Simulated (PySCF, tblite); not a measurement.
# C₃H₉BrSi₃: geometry, infrared bands and NMR shifts

What infrared bands and NMR shifts should C₃H₉BrSi₃ (`C#C[Si@H](Br)[SiH2]C[SiH3]`) show?

The runs use tblite 0.8.0 and PySCF 2.14.0, with density-fitted response routines of our own; the level of theory stands in each step. All values are computed, except where a source is named. Atoms are numbered from 0 throughout.

## 1. Starting geometry

16 atoms, charge 0, multiplicity 1; geometry from: force field or distance geometry start.

Bonds of the start (Å): C0–C1 1.21, C1–Si2 1.86, Si2–Br3 2.20, Si2–Si4 2.32, Si4–C5 1.85, C5–Si6 1.85, C0–H7 1.06, Si2–H8 1.49, Si4–H9 1.49, Si4–H10 1.49, C5–H11 1.10, C5–H12 1.09, Si6–H13 1.48, Si6–H14 1.49, Si6–H15 1.49.

## 2. Relaxing the molecule with GFN2-xTB

What the job is given:

```
{"job": {"kind": "relax", "xc": "GFN2-xTB", "basis": "xTB"}, "charge": 0, "multiplicity": 1}
C      4.242100    -0.061600    -0.802700
C      3.150400     0.057700    -0.294400
Si     1.491100     0.223700     0.533400
Br     1.507100    -0.895200     2.430500
Si    -0.175300    -0.627300    -0.843100
C     -1.812200    -0.780800     0.001000
Si    -2.485600     0.916000     0.276200
H      5.199200    -0.154500    -1.252000
H      1.204700     1.651300     0.837400
H     -0.304700     0.182700    -2.090100
H      0.228400    -1.989900    -1.293200
H     -1.707400    -1.321500     0.952900
H     -2.502900    -1.360000    -0.606200
H     -2.664000     1.637400    -1.004100
H     -3.804500     0.832100     0.961400
H     -1.574000     1.698700     1.157800
```

Command:

```sh
$ OMP_NUM_THREADS=1 python probes_run.py task.json out
```

The driver reads the jobs from task.json and runs them one after another.

What it wrote:

```text
step      E/eV     max force
  0    -550.35197    1.816
  1    -550.45127    1.058
  2    -550.45107    3.149
  3    -550.50304    0.396
  4    -550.51326    0.353
  5    -550.54603    0.504
  6    -550.55782    0.348
  7    -550.56440    0.188
  8    -550.56704    0.136
  9    -550.56913    0.105
 10    -550.57083    0.126
 11    -550.57278    0.129
 12    -550.57458    0.131
 13    -550.57600    0.119
 14    -550.57699    0.086
 15    -550.57771    0.070
 16    -550.57835    0.065
 17    -550.57894    0.063
 18    -550.57944    0.057
 19    -550.57990    0.075
 20    -550.58043    0.072
 21    -550.58105    0.074
 22    -550.58173    0.069
 23    -550.58247    0.062
 24    -550.58318    0.063
 25    -550.58375    0.065
 26    -550.58417    0.048
 27    -550.58449    0.055
 28    -550.58485    0.064
 29    -550.58528    0.061
 30    -550.58572    0.059
 31    -550.58606    0.043
 32    -550.58628    0.034
 33    -550.58648    0.041
 34    -550.58667    0.037
 35    -550.58685    0.030
 36    -550.58699    0.035
 37    -550.58710    0.034
 38    -550.58719    0.032
 39    -550.58728    0.024
 40    -550.58735    0.021
 41    -550.58741    0.020
 42    -550.58745    0.019
 43    -550.58749    0.016
 44    -550.58753    0.017
 45    -550.58757    0.019
 46    -550.58761    0.016
 47    -550.58763    0.012
 48    -550.58766    0.014
 49    -550.58770    0.023
 50    -550.58776    0.031
 51    -550.58784    0.030
 52    -550.58791    0.019
 53    -550.58796    0.024
 54    -550.58801    0.025
 55    -550.58807    0.021
 56    -550.58815    0.022
 57    -550.58821    0.015
 58    -550.58824    0.009
```

Step by step: (not every step is listed)

```csv
step,energy from step 0 (eV),largest force (eV/Å)
0,0.0000,1.8162
1,-0.0993,1.0580
2,-0.0991,3.1487
3,-0.1511,0.3958
4,-0.1613,0.3527
5,-0.1941,0.5040
6,-0.2058,0.3477
7,-0.2124,0.1880
8,-0.2151,0.1365
12,-0.2226,0.1310
16,-0.2264,0.0654
20,-0.2285,0.0724
24,-0.2312,0.0633
28,-0.2329,0.0637
32,-0.2343,0.0345
36,-0.2350,0.0350
40,-0.2354,0.0210
44,-0.2356,0.0173
48,-0.2357,0.0142
52,-0.2359,0.0190
53,-0.2360,0.0241
54,-0.2360,0.0248
55,-0.2361,0.0212
56,-0.2362,0.0217
57,-0.2362,0.0154
58,-0.2363,0.0092
```

Distances of close pairs at the start and the end, largest changes first:

```csv
bond,before (Å),after (Å),change (Å)
Si2–Br3,2.203,2.262,+0.060
C5–Si6,1.846,1.903,+0.057
Si4–C5,1.848,1.900,+0.051
Si6–H14,1.489,1.463,-0.026
Si6–H15,1.490,1.466,-0.024
Si4–H9,1.493,1.469,-0.024
Si2–H8,1.487,1.464,-0.023
Si4–H10,1.491,1.471,-0.020
```

The end geometry stands in the next job.

## 3. Infrared spectrum with GFN2-xTB

What the job is given:

```
{"job": {"kind": "ir", "xc": "GFN2-xTB", "basis": "xTB"}, "charge": 0, "multiplicity": 1}
C      4.291908    -0.060860    -0.743060
C      3.184049     0.084598    -0.298084
Si     1.475716     0.254786     0.389504
Br     1.606485    -0.828795     2.371281
Si    -0.157022    -0.712790    -0.933754
C     -1.826325    -0.738009    -0.027626
Si    -2.589328     0.962517     0.355884
H      5.263449    -0.178907    -1.130071
H      1.360731     1.646364     0.830914
H     -0.262453     0.066476    -2.174439
H      0.227446    -2.087232    -1.289949
H     -1.719697    -1.296547     0.904415
H     -2.535815    -1.302857    -0.634087
H     -2.754602     1.697176    -0.901726
H     -3.886632     0.793223     1.009850
H     -1.685509     1.709802     1.235734
```

What it wrote:

```text
mode    cm-1     km/mol
  1       7.3      1.02
  2      40.6      0.40
  3      56.2      0.89
  4      74.9      2.00
  5     101.8      3.20
  6     112.0      2.63
  7     140.8      1.16
  8     193.3      3.30
  9     240.4     16.72
 10     259.6     23.59
 11     333.7     35.45
 12     412.7     12.18
 13     466.1      5.86
 14     494.9     21.78
 15     514.8     32.70
 16     552.8     14.32
 17     598.7    363.48
 18     632.4     14.87
 19     657.5    158.81
 20     678.3    114.95
 21     684.2     62.54
 22     696.0    255.84
 23     706.7     52.59
 24     741.7    186.32
 25     780.1    190.29
 26     788.0    187.27
 27     797.3    474.19
 28     801.6    262.18
 29     818.9     49.57
 30    1018.6      6.18
 31    1134.8     72.24
 32    1453.3      1.18
 33    2190.0    220.60
 34    2199.8     49.43
 35    2204.9    194.27
 36    2229.1    254.67
 37    2243.9    466.24
 38    2247.6    339.46
 39    2274.1    318.86
 40    2958.6     45.16
 41    2970.8     14.10
 42    3354.2      0.44
```

The strongest bands and the atoms that carry them (share of the mass-weighted mode):

```csv
cm⁻¹,km/mol,atoms
599,363.5,"H8 52 %, H9 23 %"
696,255.8,"H8 25 %, Si2 23 %, H7 21 %, C0 12 %"
797,474.2,"H14 29 %, H10 17 %, H9 17 %, H13 15 %"
802,262.2,"H14 22 %, H13 22 %, H15 20 %, Si6 11 %"
2229,254.7,"H8 76 %, H15 18 %"
2244,466.2,"H15 65 %, H13 16 %, H8 15 %"
2248,339.5,"H13 78 %, H15 14 %"
2274,318.9,H14 96 %
```

## 4. Nuclear shieldings: PBE0/pcSseg-1

Settings changed since step 3:

```diff
@@ -1,2 +1,2 @@
-{"job": {"kind": "ir", "xc": "GFN2-xTB", "basis": "xTB"}, "charge": 0, "multiplicity": 1}
+{"job": {"kind": "nmr", "xc": "PBE0", "basis": "pcSseg-1"}, "charge": 0, "multiplicity": 1}
 C      4.291908    -0.060860    -0.743060
```

Level: GIAO PBE0/pcSseg-1 NMR shielding, non-relativistic, gas phase.

What it wrote:

```text
coarse grid: 64360 points
cycle   1  E = -3561.1554548178  dE = -8.480e-01  |g| = 8.117e-01  |ddm| = 3.811e+00
cycle   2  E = -3561.1461633880  dE =  9.291e-03  |g| = 5.811e-01  |ddm| = 1.073e+00
cycle   3  E = -3561.2136297153  dE = -6.747e-02  |g| = 1.690e-01  |ddm| = 6.819e-01
cycle   4  E = -3561.2210311265  dE = -7.401e-03  |g| = 3.932e-02  |ddm| = 1.730e-01
cycle   5  E = -3561.2212379680  dE = -2.068e-04  |g| = 1.973e-02  |ddm| = 4.286e-02
cycle   6  E = -3561.2213356455  dE = -9.768e-05  |g| = 5.448e-03  |ddm| = 1.655e-02
cycle   7  E = -3561.2213428635  dE = -7.218e-06  |g| = 1.051e-03  |ddm| = 5.468e-03
final grid: 130824 points
cycle   8  E = -3561.2213913988  dE =  2.128e-07  |g| = 1.438e-03  |ddm| = 3.415e-03
cycle   9  E = -3561.2213903411  dE =  1.058e-06  |g| = 2.490e-03  |ddm| = 3.473e-03
cycle  10  E = -3561.2213918987  dE = -1.558e-06  |g| = 4.912e-04  |ddm| = 2.052e-03
cycle  11  E = -3561.2213919652  dE = -6.645e-08  |g| = 3.623e-05  |ddm| = 4.399e-04
cycle  12  E = -3561.2213919655  dE = -3.256e-10  |g| = 8.125e-06  |ddm| = 4.109e-05
converged SCF energy = -3561.2213919655

GIAO shielding tensors (ppm)
atom      isotropic    diamagn.    paramagn.     s11        s22        s33       span
  0 C       78.577     259.369    -180.791     -1.955      4.092    233.595    235.549
  1 C       99.104     259.166    -160.062     -4.754      9.909    292.156    296.910
  2 Si     382.423     877.749    -495.326    330.577    385.097    431.597    101.020
  3 Br    2716.999    3124.682    -407.683   2486.368   2795.786   2868.842    382.474
  4 Si     417.942     880.953    -463.012    390.077    399.148    464.599     74.522
  5 C      203.456     257.372     -53.916    197.184    200.343    212.841     15.657
  6 Si     422.257     879.295    -457.038    395.283    405.382    466.107     70.824
  7 H       29.365      32.406      -3.041     24.379     24.545     39.170     14.791
  8 H       25.825      27.972      -2.147     23.024     23.296     31.154      8.130
  9 H       27.669      30.276      -2.607     23.934     26.221     32.852      8.917
 10 H       27.337      29.637      -2.300     23.584     25.644     32.783      9.199
 11 H       31.567      32.072      -0.505     26.101     29.873     38.727     12.626
 12 H       31.704      29.665       2.039     25.607     28.581     40.924     15.317
 13 H       27.844      28.806      -0.962     24.350     26.048     33.135      8.785
 14 H       27.604      28.099      -0.496     23.910     24.969     33.932     10.022
 15 H       27.765      29.147      -1.382     23.421     28.199     31.675      8.253
```

Wall time 92 s (1 thread of Arm Neoverse N1, shared host); peak memory 1.1 GiB.

Shifts follow as δ = σ(reference) − σ, with reference shieldings (ppm) from runs at the same level and on the same kind of geometry: ¹H TMS 31.72, ¹³C TMS 186.9, ²⁹Si TMS 349.2, ⁷⁹Br HBr 2622. The references are single molecules in the gas phase. Atoms listed in one row are averaged.

```csv
atoms,environment,σ (ppm),δ (ppm),δ scaled to CDCl3
C0,terminal alkyne carbon,78.6,108.3,103.8
C1,alkyne carbon,99.1,87.8,83.8
C5,sp3 CH2 bonded to 2 Si,203.5,-16.5,-18.0
H8,"hydrogen on a silicon bonded to C, Br, Si",25.82,5.89,–
H10,"hydrogen on a silicon bonded to C, Si",27.34,4.38,–
H9,"hydrogen on a silicon bonded to C, Si",27.67,4.05,–
"H13, H14, H15",hydrogen on a silicon bonded to C,27.74,3.98,–
H7,hydrogen on a terminal alkyne carbon,29.36,2.35,2.32
H11,hydrogen on an sp3 CH2 bonded to 2 Si,31.57,0.15,0.25
H12,hydrogen on an sp3 CH2 bonded to 2 Si,31.70,0.01,0.12
Si2,"silicon bonded to C, Br, Si, H",382.4,-33.3,–
Si4,"silicon bonded to C, Si, 2 H",417.9,-68.8,–
Si6,"silicon bonded to C, 3 H",422.3,-73.1,–
Br3,bromine bonded to Si,2717,-95,–
```

The scaled column applies a straight-line fit of computed shieldings to shifts measured in CDCl3, with any fitted terms for Cl, Br or S neighbours (root-mean-square error 0.16 ppm for H, 1.9 ppm for C).

Charges from the same density, by scheme (e):

```csv
atoms,Mulliken,IAO,Hirshfeld,ESP fit
C0,-0.19,-0.17,-0.07,-0.36
C1,-0.18,-0.32,-0.16,-0.04
Si2,0.65,0.59,0.28,0.07
Br3,-0.37,-0.27,-0.13,-0.14
Si4,0.32,0.48,0.26,0.41
C5,-0.85,-0.81,-0.24,-0.56
Si6,0.49,0.61,0.32,0.48
```

Mayer bond orders: C0–C1 2.55, C1–Si2 0.92, Si2–Br3 0.88, Si2–Si4 0.89, Si4–C5 0.92, C5–Si6 0.91.

Orbitals, density, ELF and potential are computed afterwards from the orbital file.

Frontier orbitals at PBE0/pcSseg-1, with the share of their density that lies nearest to each atom:

```csv
orbital,energy (eV),lies on
HOMO,-7.91,"Br3 46 %; Si2, Si4 about 10 % each; C0 9 %"
LUMO,-1.14,"Si2 28 %; Br3 17 %; C0, C1 about 12 % each"
```

ELF in a plane through or near 7 of the atoms.

Ten even steps from ' ' (0.00) to '@' (1.00):
```
                                                        
                                                        
                                                        
                    ..++++      ==##--                  
                    ++@@@@++  ..@@@@%%..                
                    %%@@@@@@  ++@@@@@@::....            
          ..----::  ##@@@@@@  ++@@@@@@--++%%==          
          --********--==%%**  ..%%%%  ::@@@@@@..        
      ..==++**%%++%%--....==    --..**..@@@@@@..        
      %%@@@@..%%==%%**..**%%--..==--==  @@@@##          
      @@@@@@::%%++##++**@@%%--++**%%==::==++::          
      %%@@@@**##**==..++**::::++**++==..                
      ::**====++==..  ::::++++==++==--                  
            ..::..    ..==::..::..==##::                
                      ::++++--..  ::**..                
                      ..====::                          
                        ::::                            
                                                        
                                                        
                                                        
```
The map spans 15.9 Å across and 9.8 Å up, centred on the molecule. Atoms in the plane (x, y in Å): C0 (-4.3, 0.0), C1 (-3.2, 0.3), Si4 (0.0, -1.1), Si6 (2.7, 0.6), H7 (-5.3, -0.2), H8 (-1.1, 1.9), H15 (1.9, 1.9).

log10 of the density (e/Å³) in the same plane.

Ten even steps from ' ' (-4.0) to '@' (1.7):
```
                                                        
                                                        
                    ........  ..........                
                ..::::----::::::------::..              
            ....::::--====--::--======--::....          
        ..::::------++****++--==++**++==----::..        
      ..::----======++##**++====**##**++++==--::        
      ::--==++++**++******++====++********++==::..      
    ..--==++****##****##**++====++**@@##**++==::..      
    ::==**##%%##@@##********++++++**%%****++--::..      
    ::==**##@@####**********++++******++++==--::        
    ::==++******++++==++**####******++====--::..        
    ..--====++++========++%%%%****++++==--::..          
      ..::------------==++****++++++====::              
        ....::::::::::==++++++========--..              
                  ..::--======----::::..                
                    ..::------::::....                  
                      ..::::::..                        
                        ......                          
                                                        
```
The map spans 15.9 Å across and 9.8 Å up, centred on the molecule. Atoms in the plane (x, y in Å): C0 (-4.3, 0.0), C1 (-3.2, 0.3), Si4 (0.0, -1.1), Si6 (2.7, 0.6), H7 (-5.3, -0.2), H8 (-1.1, 1.9), H15 (1.9, 1.9).

On the surface of density 0.002 e/bohr³ the electrostatic potential runs from -0.83 V near C1 to 1.50 V near H7.

## 5. Results

```
                                                              quantity                                         value
                             strongest single infrared mode (GFN2-xTB)                          797 cm⁻¹, 474 km/mol
                                          zero-point energy (GFN2-xTB)                                 59.8 kcal/mol
                                ¹³C shifts against TMS (PBE0/pcSseg-1)                        108.3, 87.8, -16.5 ppm
¹H shifts against TMS (PBE0/pcSseg-1, means over atoms taken as alike)  5.89, 4.38, 4.05, 3.98, 2.35, 0.15, 0.01 ppm
                               ²⁹Si shifts against TMS (PBE0/pcSseg-1)                       -33.3, -68.8, -73.1 ppm
                               ⁷⁹Br shifts against HBr (PBE0/pcSseg-1)                                       -95 ppm
                                 surface potential, least and greatest                            -0.83 V and 1.50 V
```

What this shows: Over 58 steps the energy fell by 0.236 eV; of the close pairs, Si2–Br3 changed most, 2.203 to 2.262 Å. All 42 modes are real, so the xTB geometry is a minimum. The strongest single mode, at 797 cm⁻¹, has its largest shares on H14, H10, H9 and H13 (the list is cut at 4 atoms). GFN2-xTB is a fitted tight-binding method: band positions and strengths are rough. Its intensities can rank the bands wrongly. At PBE0/pcSseg-1: The largest span, 382 ppm, is at Br3, where the paramagnetic term is -408 ppm. At PBE0/pcSseg-1, counted by nearest atom on the grid, the HOMO lies on Br3 46 %; Si2, Si4 about 10 % each, the LUMO on Si2 28 %; Br3 17 %. Spin-orbit coupling is left out, which matters for shieldings and couplings at and beside the heavy atoms.
